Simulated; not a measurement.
# TlCu2H6: one candidate of a structure search, part 2 of 2

The task: take a trial cell of TlCu2H6 to zero force and stress.

DFT PBE, scalar-relativistic, plane waves, PAW. The steps go on from the part before.

## (4) Final relaxation

The end of the coarse run is made exact in the group found at a tolerance of 0.06 Å and reduced to its primitive cell.

input.yaml reads:

```yaml
crystal:
  lattice:
    - [0.0, 3.5450630218, 3.5450630218]
    - [3.5450630218, 0.0, 3.5450630218]
    - [3.5450630218, 3.5450630218, 0.0]
  atoms:
    - { symbol: Tl, position: [0.5, 0.5, 0.5] }
    - { symbol: Cu, position: [0.25, 0.25, 0.25] }
    - { symbol: Cu, position: [0.75, 0.75, 0.75] }
    - { symbol: H, position: [0.5, 0.0, 0.0] }
    - { symbol: H, position: [0.0, 0.5, 0.5] }
    - { symbol: H, position: [0.0, 0.5, 0.0] }
    - { symbol: H, position: [0.5, 0.0, 0.5] }
    - { symbol: H, position: [0.0, 0.0, 0.5] }
    - { symbol: H, position: [0.5, 0.5, 0.0] }
basis:
  ecutwfc: 420
kpoints:
  mp_grid: { grid: [10, 10, 10] }
hamiltonian:
  xc: pbe
scf:
  occupations: { method: gaussian, width: 0.1 }
output:
  forces: true
  stress: true
  eigenvalues: true
  write_density: true
  write_potential: true
  elf: true
  volumetric_format: npy
relax:
  adjacent_minimum: "off"
  f_tol: 0.01
  max_steps: 80
  cell: { stress_tol: 0.05 }
```

Launch:

```
$ dft run input.yaml --threads 1 --pin off --max-ram 2048MiB --backend cpu --events-out ev --progress --plain --runs-dir out
```

The log of the run:

```text
Warning: RAYON_NUM_THREADS=1 ignored (pool sized by the plan → 1); use --threads N
Engine: dft, x86_64-unknown-linux-gnu
Pseudopotentials: kind: paw
Pseudopotential: Tl, paw, valence charge 13, recommended cutoff 420 eV (normal), Tl.paw
Pseudopotential: Cu, paw, valence charge 19, recommended cutoff 420 eV (normal), Cu.paw
Pseudopotential: H, paw, valence charge 1, recommended cutoff 420 eV (normal), H.paw
Functional definition: PBE
  parameter kappa = 0.804
  parameter beta = 0.06672455060314922
  exchange = pbe_x(kappa = kappa, mu = beta*pi^2/3)
  correlation = pbe_c(beta = beta)
Crystal: 9 atoms, lattice volume = 89.105 Å³
Basis set: ecut = 420 eV, 1807 PW (Γ), exchange–correlation on 72×72×72 points (8 copies of the dense FFT grid, shifted against one another)
Bands: 38, of which v1, the nominal top of the filled ones, is band 29 counted from 1 (28 counted from 0)
Symmetry: 48 space group operations
Space group: Fm-3m (ITA 225), of the structure as read, at distance tolerance 4.5e-5 Å
k-points: 47 of 1000
Non-local potential: Tl, projectors of the file, l = 0: 2, l = 1: 2, l = 2: 2, l = 3: 1
Non-local potential: Cu, projectors of the file, l = 0: 3, l = 1: 2, l = 2: 3, l = 3: 1
Non-local potential: H, projectors of the file, l = 0: 2, l = 1: 1
PAW form: soft (Blöchl's): semilocal exchange-correlation on the pseudo side does not see the compensation charge
PAW one-centre angular grid: Tl, 590 points (default); XC on 64 Gauss nodes
PAW one-centre angular grid: Cu, 590 points (default); XC on 64 Gauss nodes
PAW one-centre angular grid: H, 110 points (default); XC on 64 Gauss nodes
Initial density: superposition of atomic densities (neutral atoms: chi_scale 0, normalization atom), corrected by the library's trained network
Initial wavefunctions: pseudopotential atomic-orbital guess
Functional: x = pbe(κ = 0.804, μ = 0.2195149727645171), c = pbe(β = 0.06672455060314922)
SCF iter   1: F=—  HF=-24785.742297 eV  |F-HF|=—  |Δ(HF+E_count)|=         —  Δρ=4.13e-3  dr2=1.54e-2  ethr=1.77e-3  ⟨swp⟩=6.4  Hψ=7385  notcnv=0  defer=33
preconditioner: auto → LDOS  [metal: Δε(μ)=0.056 eV  Ē_g=11.400 eV  σ=0.100 eV  W_gap=0.30  n_scr=26 (ndim 8)  ℏωp=25.2 eV  f_vac=0.104  D(μ)=2.41/eV (n_scr^D=14)  β→1.0]
SCF iter   2: F=—  HF=-24785.738665 eV  |F-HF|=—  |Δ(HF+E_count)|=   3.63e-3  Δρ=1.55e-3  dr2=2.75e-3  ethr=2.71e-5  ⟨swp⟩=2.0  Hψ=2621  notcnv=0  defer=71
SCF iter   3: F=—  HF=-24785.738118 eV  |F-HF|=—  |Δ(HF+E_count)|=   5.47e-4  Δρ=6.45e-4  dr2=4.89e-4  ethr=4.82e-6  ⟨swp⟩=2.1  Hψ=2387  notcnv=0  defer=71
SCF iter   4: F=—  HF=-24785.738005 eV  |F-HF|=—  |Δ(HF+E_count)|=   1.12e-4  Δρ=2.37e-4  dr2=5.46e-5  ethr=8.58e-7  ⟨swp⟩=2.2  Hψ=2260  notcnv=0  defer=71
SCF iter   5: F=—  HF=-24785.737996 eV  |F-HF|=—  |Δ(HF+E_count)|=   9.32e-6  Δρ=2.46e-4  dr2=3.06e-5  ethr=9.58e-8  ⟨swp⟩=2.0  Hψ=2629  notcnv=0  defer=71
SCF iter   6: F=—  HF=-24785.737988 eV  |F-HF|=—  |Δ(HF+E_count)|=   7.55e-6  Δρ=7.93e-5  dr2=4.15e-6  ethr=5.37e-8  ⟨swp⟩=2.0  Hψ=2260  notcnv=0  defer=71
SCF iter   7: F=—  HF=-24785.737987 eV  |F-HF|=—  |Δ(HF+E_count)|=   1.13e-6  Δρ=3.53e-5  dr2=7.88e-7  ethr=7.28e-9  ⟨swp⟩=2.0  Hψ=2077  notcnv=0  defer=71
SCF iter   8: F=-24785.737987 eV  HF=-24785.737987 eV  |F-HF|=3.13e-8  |Δ(HF+E_count)|=   2.11e-7  Δρ=7.21e-6  dr2=3.36e-8  ethr=1.75e-10  ⟨swp⟩=12.0  Hψ=12488  notcnv=0
SCF 1 converged in 8 iterations: F = -24785.737987 eV  dr2 = 3.36e-8
relax step   1: F+E_penalty+E_count = -24785.73798712 eV  Δ(F+E_penalty+E_count) = +0.000e0 eV  max|allowed force component| = 2.621e-17 eV/Å  Δτ_max = 0.0000 Å  P = +0.298 GPa  Ω = 89.105 Å³  (8 SCF iters, dr2 threshold 1.00e-7 eV, accepted)
Crystal: 9 atoms, lattice volume = 89.498 Å³
Initial density: handed on by an earlier stage of this run
Initial wavefunctions: those handed on with the density
iter 1 solved again at ethr=2.31e-6 eV; its pass at ethr=3.10e-3 eV (dr2=1.31e-3 eV) is discarded
SCF iter   1: F=—  HF=-24785.738186 eV  |F-HF|=—  |Δ(HF+E_count)|=         —  Δρ=1.44e-3  dr2=1.40e-3  ethr=2.31e-6  ⟨swp⟩=1.4  Hψ=5877  notcnv=0
preconditioner: auto → LDOS  [metal: Δε(μ)=0.061 eV  Ē_g=11.351 eV  σ=0.100 eV  W_gap=0.33  n_scr=26 (ndim 8)  ℏωp=25.1 eV  f_vac=0.111  D(μ)=2.47/eV (n_scr^D=14)  β→1.0]
SCF iter   2: F=—  HF=-24785.738139 eV  |F-HF|=—  |Δ(HF+E_count)|=   4.72e-5  Δρ=1.45e-3  dr2=9.85e-4  ethr=2.31e-6  ⟨swp⟩=2.0  Hψ=2475  notcnv=0
SCF iter   3: F=—  HF=-24785.737940 eV  |F-HF|=—  |Δ(HF+E_count)|=   1.99e-4  Δρ=1.93e-4  dr2=1.68e-5  ethr=1.73e-6  ⟨swp⟩=2.0  Hψ=2239  notcnv=0
SCF iter   4: F=—  HF=-24785.737933 eV  |F-HF|=—  |Δ(HF+E_count)|=   6.28e-6  Δρ=1.06e-4  dr2=5.83e-6  ethr=2.95e-8  ⟨swp⟩=2.1  Hψ=2464  notcnv=0
SCF iter   5: F=—  HF=-24785.737933 eV  |F-HF|=—  |Δ(HF+E_count)|=   3.82e-7  Δρ=2.07e-5  dr2=3.39e-7  ethr=1.02e-8  ⟨swp⟩=2.2  Hψ=2323  notcnv=0
SCF iter   6: F=-24785.737933 eV  HF=-24785.737933 eV  |F-HF|=1.17e-7  |Δ(HF+E_count)|=   4.70e-8  Δρ=9.33e-6  dr2=9.64e-8  ethr=3.89e-10  ⟨swp⟩=8.4  Hψ=9875  notcnv=0
SCF 2 converged in 6 iterations: F = -24785.737933 eV  dr2 = 9.64e-8
relax step   2: F+E_penalty+E_count = -24785.73793280 eV  Δ(F+E_penalty+E_count) = +5.432e-5 eV  max|allowed force component| = 6.682e-17 eV/Å  Δτ_max = 0.0000 Å  P = +0.009 GPa  Ω = 89.498 Å³  energy of the carried Pulay correction = -4.290e-4 eV  (6 SCF iters, dr2 threshold 2.22e-7 eV, accepted)
Initial wavefunctions: pseudopotential atomic-orbital guess (no wavefunctions were taken with the density)
iter 1 solved again at ethr=1.79e-8 eV; its pass at ethr=3.10e-3 eV (dr2=1.02e-5 eV) is discarded
SCF iter   1: F=—  HF=-24785.738358 eV  |F-HF|=—  |Δ(HF+E_count)|=         —  Δρ=1.78e-5  dr2=1.09e-7  ethr=1.79e-8  ⟨swp⟩=4.0  Hψ=12495  notcnv=0
preconditioner: auto → LDOS  [metal: Δε(μ)=0.062 eV  Ē_g=11.341 eV  σ=0.100 eV  W_gap=0.33  n_scr=26 (ndim 8)  ℏωp=25.1 eV  f_vac=0.111  D(μ)=2.46/eV (n_scr^D=14)  β→1.0]
SCF iter   2: F=—  HF=-24785.738355 eV  |F-HF|=—  |Δ(HF+E_count)|=   3.17e-6  Δρ=2.18e-5  dr2=2.48e-7  ethr=1.91e-10  ⟨swp⟩=2.0  Hψ=3133  notcnv=0
SCF iter   3: F=—  HF=-24785.738355 eV  |F-HF|=—  |Δ(HF+E_count)|=   5.08e-8  Δρ=6.20e-6  dr2=1.93e-8  ethr=1.91e-10  ⟨swp⟩=2.0  Hψ=3123  notcnv=0
SCF iter   4: F=—  HF=-24785.738355 eV  |F-HF|=—  |Δ(HF+E_count)|=   3.87e-9  Δρ=8.32e-7  dr2=1.19e-9  ethr=3.39e-11  ⟨swp⟩=2.4  Hψ=2856  notcnv=0
SCF iter   5: F=—  HF=-24785.738355 eV  |F-HF|=—  |Δ(HF+E_count)|=  3.78e-10  Δρ=6.31e-7  dr2=2.82e-10  ethr=2.09e-12  ⟨swp⟩=2.0  Hψ=2740  notcnv=0
SCF iter   6: F=—  HF=-24785.738355 eV  |F-HF|=—  |Δ(HF+E_count)|=  4.37e-11  Δρ=3.76e-7  dr2=9.29e-11  ethr=1.00e-12  ⟨swp⟩=6.3  Hψ=7343  notcnv=0
SCF iter   7: F=-24785.738355 eV  HF=-24785.738355 eV  |F-HF|=1.46e-11  |Δ(HF+E_count)|=  2.91e-11  Δρ=2.48e-8  dr2=1.64e-13  ethr=1.00e-12  ⟨swp⟩=5.3  Hψ=6612  notcnv=0
SCF 3 converged in 7 iterations: F = -24785.738355 eV  dr2 = 1.64e-13
relax step   3: F+E_penalty+E_count = -24785.73835522 eV  Δ(F+E_penalty+E_count) = -4.224e-4 eV  max|allowed force component| = 4.832e-17 eV/Å  Δτ_max = 0.0000 Å  P = +0.011 GPa  Ω = 89.498 Å³  stress off target by 1.15e-2 GPa  SCF on the basis re-selected at this cell (its energy is not comparable with the rows above)  (7 SCF iters)
basis re-selected at this cell: Δ(F+E_penalty+E_count) = -4.224e-4 eV, ΔP = +0.002 GPa vs the last step (what re-selecting the basis moved, of the pressure what is left beyond the Pulay correction that the steps carried, after the strain that the cell walked since its last selection, with what the two solves' SCF thresholds leave and, on support functions, any second-order correction that the steps lacked; it is no measure of the basis error at this ecutwfc). This SCF's stress stands 1.15e-2 GPa from its target on what of the cell is left free (relax.cell.stress_tol is 5.00e-2 GPa) and its largest allowed force component is 4.83e-17 eV/Å (relax.f_tol is 1.00e-2 eV/Å): within both
SCF converged after 7 iterations
Free energy (F): -24785.738355 eV
Harris-Foulkes:  -24785.738355 eV  (|F-HF|=1.46e-11)
Internal energy: -24785.726070 eV  (E = F + TS)
E sigma→0 (E₀):  -24785.732213 eV
Entropy (-TS):   -0.012285 eV (-1.365 meV/atom)
Fermi energy:    6.803466 eV
--- Per-component energies (eV) ---
  E_band       = -1129.722155
  E_kinetic    = 1008.010741
  E_local      = -12401.749117  (includes V_loc(G=0)·N_el)
  E_nonlocal   = 1096.937757
  E_hartree    = 5386.538459
  E_xc         = -461.887344
  E_vxc        = -440.474102  (∫ρ·V_xc dr)
  E_paw        = -13484.950472  (= ΣΔE_a)
  E_vpaw       = -1165.518610  (= ΣTr[D̂ρ^β])
  E_aug_tail   = -0.005777  (compensation charges beyond the density's cutoff)
  E_ewald      = -5928.620317
  E_smearing   = -0.012285  (= −TS)
  E_closure    = -0.000000  (closes the sum)
  Σ components = -24785.738355   (vs F -24785.738355, Δ=0.00e0)
--- Forces (eV/Å), atoms counted from 1 ---
  atom   1  Tl     0.00000000    -0.00000000     0.00000000
  atom   2  Cu     0.00000000    -0.00000000     0.00000000
  atom   3  Cu    -0.00000000     0.00000000    -0.00000000
  atom   4  H      0.00000000     0.00000000    -0.00000000
  atom   5  H      0.00000000     0.00000000    -0.00000000
  atom   6  H     -0.00000000    -0.00000000     0.00000000
  atom   7  H     -0.00000000    -0.00000000    -0.00000000
  atom   8  H      0.00000000     0.00000000    -0.00000000
  atom   9  H     -0.00000000    -0.00000000    -0.00000000
  max |Σ_I F_I| component: 2.31e-17 eV/Å
--- Stress (GPa, compression-positive) ---
        0.011456      -0.000000      -0.000000
       -0.000000       0.011456      -0.000000
       -0.000000      -0.000000       0.011456
  P = ⅓ Tr σ = 0.0115 GPa (0.115 kbar)
--- Band table (eV; the first three rows and the last of 47) ---
  k-point 0: bands = ["-106.3225", "-106.3225", "-63.6777", "-63.6777", "-63.6777", "-63.6768", "-63.6768", "-63.6768", "-3.7818", "-3.7818", "-3.7818", "-3.6510", "-3.6510", "-2.9537", "1.9201", "1.9201", "3.3743", "3.3743", "3.3743", "3.7485", "3.7485", "3.8679", "3.8679", "3.8679", "4.0428", "4.0428", "4.0428", "6.6208", "8.0171", "9.3198", "9.3198", "9.5494", "9.5494", "9.5494", "12.8378", "12.8378", "12.8378", "15.9930"]
  k-point 1: bands = ["-106.3225", "-106.3224", "-63.6776", "-63.6776", "-63.6776", "-63.6768", "-63.6768", "-63.6768", "-3.7818", "-3.7761", "-3.7761", "-3.6486", "-3.6486", "-2.8678", "1.9228", "1.9228", "3.2122", "3.3436", "3.3436", "3.5015", "3.5015", "3.7955", "3.8593", "3.8639", "3.8639", "4.3409", "4.3409", "6.3688", "8.3030", "8.7251", "8.7251", "10.0892", "10.0892", "10.2083", "12.6578", "13.1205", "13.1205", "16.3505"]
  k-point 2: bands = ["-106.3225", "-106.3224", "-63.6776", "-63.6776", "-63.6776", "-63.6768", "-63.6768", "-63.6768", "-3.7854", "-3.7627", "-3.7627", "-3.6405", "-3.6405", "-2.6068", "1.9344", "1.9344", "2.4589", "3.0412", "3.0412", "3.4708", "3.4708", "3.6056", "3.8193", "3.8441", "3.8441", "4.7493", "4.7493", "6.0040", "8.0218", "8.0218", "8.9663", "10.6928", "10.6928", "11.6349", "12.3807", "13.8672", "13.8672", "17.0698"]
  k-point 46: bands = ["-106.3225", "-106.3225", "-63.6777", "-63.6777", "-63.6774", "-63.6770", "-63.6767", "-63.6767", "-3.7946", "-3.7327", "-3.6534", "-3.6435", "-3.5997", "-0.0491", "0.0052", "0.5920", "2.0234", "2.1698", "2.3459", "3.5598", "3.6816", "3.7181", "3.7467", "3.7986", "3.8390", "3.9606", "3.9702", "6.5492", "6.6909", "7.8746", "12.3592", "13.2038", "13.2663", "13.9056", "14.7445", "15.1688", "15.8489", "16.4297"]
--- Relaxed structure (2 steps of the walk, 2 accepted, 1 SCFs on fresh bases) ---
  F+E_penalty+E_count = -24785.73835522 eV   max|allowed force component| = 4.832e-17 eV/Å   (the final SCF, on the basis selected at the relaxed cell)
  cell:  # Å, volume = 89.4978 Å³
    - [-5.09537203289559e-35, 3.5502649018762966, 3.5502649018762966]
    - [3.5502649018762966, 0.0, 3.5502649018762966]
    - [3.5502649018762966, 3.5502649018762966, 1.5286116098686772e-34]
  atoms:
    - { symbol: Tl, position: [0.5, 0.5, 0.5] }
    - { symbol: Cu, position: [0.25, 0.25, 0.25] }
    - { symbol: Cu, position: [0.75, 0.75, 0.75] }
    - { symbol: H, position: [0.5, 0.0, 0.0] }
    - { symbol: H, position: [0.0, 0.5, 0.5] }
    - { symbol: H, position: [0.0, 0.5, 0.0] }
    - { symbol: H, position: [0.5, 0.0, 0.5] }
    - { symbol: H, position: [9.475056213757703e-36, 9.475056213757703e-36, 0.5] }
    - { symbol: H, position: [0.5, 0.5, 0.0] }
```

Run time: 19 s. Hardware: 1 thread of Intel Xeon Platinum 8488C (Sapphire Rapids), shared host; peak memory 0.52 GiB.

Step by step:

| step | energy from step 1 (eV/cell) | largest force component (eV/Å) | pressure (GPa) | volume (Å³) |
| --- | --- | --- | --- | --- |
| 1 | 0.0000 | 0.0000 | 0.30 | 89.10 |
| 2 | 0.0001 | 0.0000 | 0.01 | 89.50 |
| 3 | -0.0004 | 0.0000 | 0.01 | 89.50 |

Step 1 is the start. Step 3 repeats the geometry before it on a plane-wave basis chosen anew for that cell, so its energy need not be comparable with the rows above.

Lengths and angles in the start's conventional setting:

|  | before | after | change |
| --- | --- | --- | --- |
| a (Å) | 7.090 | 7.101 | +0.1 % |
| b (Å) | 7.090 | 7.101 | +0.1 % |
| c (Å) | 7.090 | 7.101 | +0.1 % |
| volume (Å³/atom) | 9.90 | 9.94 | +0.4 % |
| shortest distance (Å) | 1.773 | 1.775 | +0.1 % |
| space group (0.01 Å) | Fm-3m | Fm-3m | same |

Forces and stress were held to the start's 48 operations: a distortion of lower symmetry was not tested.

The maps below are laid out on this run's own conventional cell (a, b, c = 7.101, 7.101, 7.101 Å).

Density in a lattice plane of the grid's cell (edges 7.10 and 7.10 Å, at 0.250 of the third edge), which holds Cu and H.

Ten even steps from ' ' (0.05 e/Å³) to '@' (58.16 e/Å³):
```
                                                
                                                
                                                
          ..--::                  ..--::        
          ++@@++                  ++@@++        
          ::--..                  ::--..        
                                                
                                                
                                                
                                                
                                                
                                                
                                                
          ..--::                  ..--::        
          ++@@++                  ++@@++        
          ::--..                  ::--..        
                                                
                                                
                                                
                                                
```
Columns run along the first of these edges and rows up along the second, over one cell in 24 and 20 even steps from the bottom left corner. Atoms in the plane (fractional): Cu at (0.25, 0.25), Cu at (0.75, 0.75), Cu at (0.25, 0.75), Cu at (0.75, 0.25), H at (0.00, 0.25), H at (0.50, 0.75), H at (0.00, 0.75), H at (0.50, 0.25), H at (0.25, 1.00), H at (0.75, 0.50), H at (0.25, 0.50), H at (0.75, 1.00).

ELF in the same plane.

Ten even steps from '0' (0.05) to '9' (1.00):
```
000279997200000279997200
111123332111111123332111
752111111125752111111125
994113531149994113531149
995126962159995126962159
994113531149994113531149
752111111125752111111125
111123332111111123332111
000279997200000279997200
000499999400000499999400
000279997200000279997200
111123332111111123332111
752111111125752111111125
994113531149994113531149
995126962159995126962159
994113531149994113531149
752111111125752111111125
111123332111111123332111
000279997200000279997200
000499999400000499999400
```
Columns run along the first of these edges and rows up along the second, over one cell in 24 and 20 even steps from the bottom left corner. Atoms in the plane (fractional): Cu at (0.25, 0.25), Cu at (0.75, 0.75), Cu at (0.25, 0.75), Cu at (0.75, 0.25), H at (0.00, 0.25), H at (0.50, 0.75), H at (0.00, 0.75), H at (0.50, 0.25), H at (0.25, 1.00), H at (0.75, 0.50), H at (0.25, 0.50), H at (0.75, 1.00).

Both are smooth fields of the valence electrons: close to the nuclei they are not physical.

The highest ELF values outside the cores: 1.00 at H.

## (5) Changed: mp_grid.shift [0.5, 0.5, 0.5], xc revpbe, ecutwfc left out

input.yaml reads:

```yaml
crystal:
  lattice:
    - [0.0, 3.5502649019, 3.5502649019]
    - [3.5502649019, 0.0, 3.5502649019]
    - [3.5502649019, 3.5502649019, 0.0]
  atoms:
    - { symbol: Tl, position: [0.5, 0.5, 0.5] }
    - { symbol: Cu, position: [0.25, 0.25, 0.25] }
    - { symbol: Cu, position: [0.75, 0.75, 0.75] }
    - { symbol: H, position: [0.5, 0.0, 0.0] }
    - { symbol: H, position: [0.0, 0.5, 0.5] }
    - { symbol: H, position: [0.0, 0.5, 0.0] }
    - { symbol: H, position: [0.5, 0.0, 0.5] }
    - { symbol: H, position: [0.0, 0.0, 0.5] }
    - { symbol: H, position: [0.5, 0.5, 0.0] }
kpoints:
  mp_grid: { grid: [10, 10, 10], shift: [0.5, 0.5, 0.5] }
hamiltonian:
  xc: revpbe
scf:
  occupations: { method: gaussian, width: 0.1 }
output:
  forces: true
  eigenvalues: true
  stress: true
```

Launch:

```
$ dft run input.yaml --threads 1 --pin off --max-ram 2048MiB --backend cpu --events-out ev --progress --plain --runs-dir out
```

The log of the run, shortened:

```text
Warning: crystal.symmetry: narrowed to the stabiliser of the k-point mesh — unitary ops 48 → 12; excluded 36 operations that carry a point of the 10×10×10 mesh (shift [0.5, 0.5, 0.5]) off the mesh (the run samples exactly the mesh kpoints.mp_grid names, as under crystal.symmetry.detect: [...]
Warning: RAYON_NUM_THREADS=1 ignored (pool sized by the plan → 1); use --threads N
[...]
[... 4 set-up lines as earlier in the session ...]
Functional definition: revPBE
[...]
Crystal: 9 atoms, lattice volume = 89.498 Å³
Basis set: ecut = 420 eV, 1807 PW (Γ), exchange–correlation on 72×72×72 points (8 copies of the dense FFT grid, shifted against one another)
Bands: 38, of which v1, the nominal top of the filled ones, is band 29 counted from 1 (28 counted from 0)
Symmetry: 12 space group operations
[...]
SCF iter   8: F=-24804.013106 eV  HF=-24804.013106 eV  |F-HF|=3.14e-9  |Δ(HF+E_count)|=   5.51e-8  Δρ=2.81e-6  dr2=5.70e-9  ethr=1.75e-10  ⟨swp⟩=10.1  Hψ=18359  notcnv=0
[...]
SCF converged after 8 iterations
Free energy (F): -24804.013106 eV
[...]
E sigma→0 (E₀):  -24804.005617 eV
Entropy (-TS):   -0.014977 eV (-1.664 meV/atom)
Fermi energy:    6.897292 eV
[...]
--- Forces (eV/Å), atoms counted from 1 ---
  atom   1  Tl     0.00000000     0.00000000     0.00000000
  atom   2  Cu     0.00366992     0.00366992     0.00366992
  atom   3  Cu    -0.00366992    -0.00366992    -0.00366992
  atom   4  H      0.00000000     0.00000000    -0.00000000
  atom   5  H      0.00000000     0.00000000    -0.00000000
  atom   6  H      0.00000000     0.00000000    -0.00000000
  atom   7  H      0.00000000     0.00000000     0.00000000
  atom   8  H     -0.00000000     0.00000000    -0.00000000
[...]
--- Stress (GPa, compression-positive) ---
        1.657730      -0.069712      -0.069712
       -0.069712       1.657730      -0.069712
       -0.069712      -0.069712       1.657730
  P = ⅓ Tr σ = 1.6577 GPa (16.577 kbar)
--- Band table (eV; the first three rows and the last of 110) ---
[...]
```

Run time: 12 s. Hardware: 1 thread of Intel Xeon Platinum 8488C (Sapphire Rapids), shared host; peak memory 0.61 GiB.

| run | ending | energy change | pressure (GPa) | gap (eV) | force (eV/Å) | cycles | time |
| --- | --- | --- | --- | --- | --- | --- | --- |
| step 4 | converged | - | 0.0 | 0.00 | 0.00 | - | 19 s |
| variant | converged | not comparable | 1.7 | 0.00 | 0.01 | 8 | 12 s |

After a change of functional the difference of the totals has no physical meaning; the pressure goes from 0.0 to 1.7 GPa. The k-point mesh changed too.

## (6) Summary of results

The summary covers parts 1 to 2. Changes of volume or cell count from the first structure of part 1.

| quantity | value |
| --- | --- |
| symmetry at the end (tolerance 0.05 Å) | space group Fm-3m (No. 225) |
| conventional cell | a = 7.101 Å, b = 7.101 Å, c = 7.101 Å, α = 90.00°, β = 90.00°, γ = 90.00° |
| volume | 9.94 Å³/atom |
| energy over the elements (uncorrected; H, N, O, F and Cl as molecules) | +0.44 eV/atom |
| gap on the mesh | none (metal) |

The space group Fm-3m (No. 225) is kept, and the volume per atom grows by 1.2 % from the first guess. The formation energy is positive, so the separate elements lie lower. No finished test with a distortion of lower symmetry is shown, so the end may be a saddle point. The runs treat Tl without spin-orbit coupling.
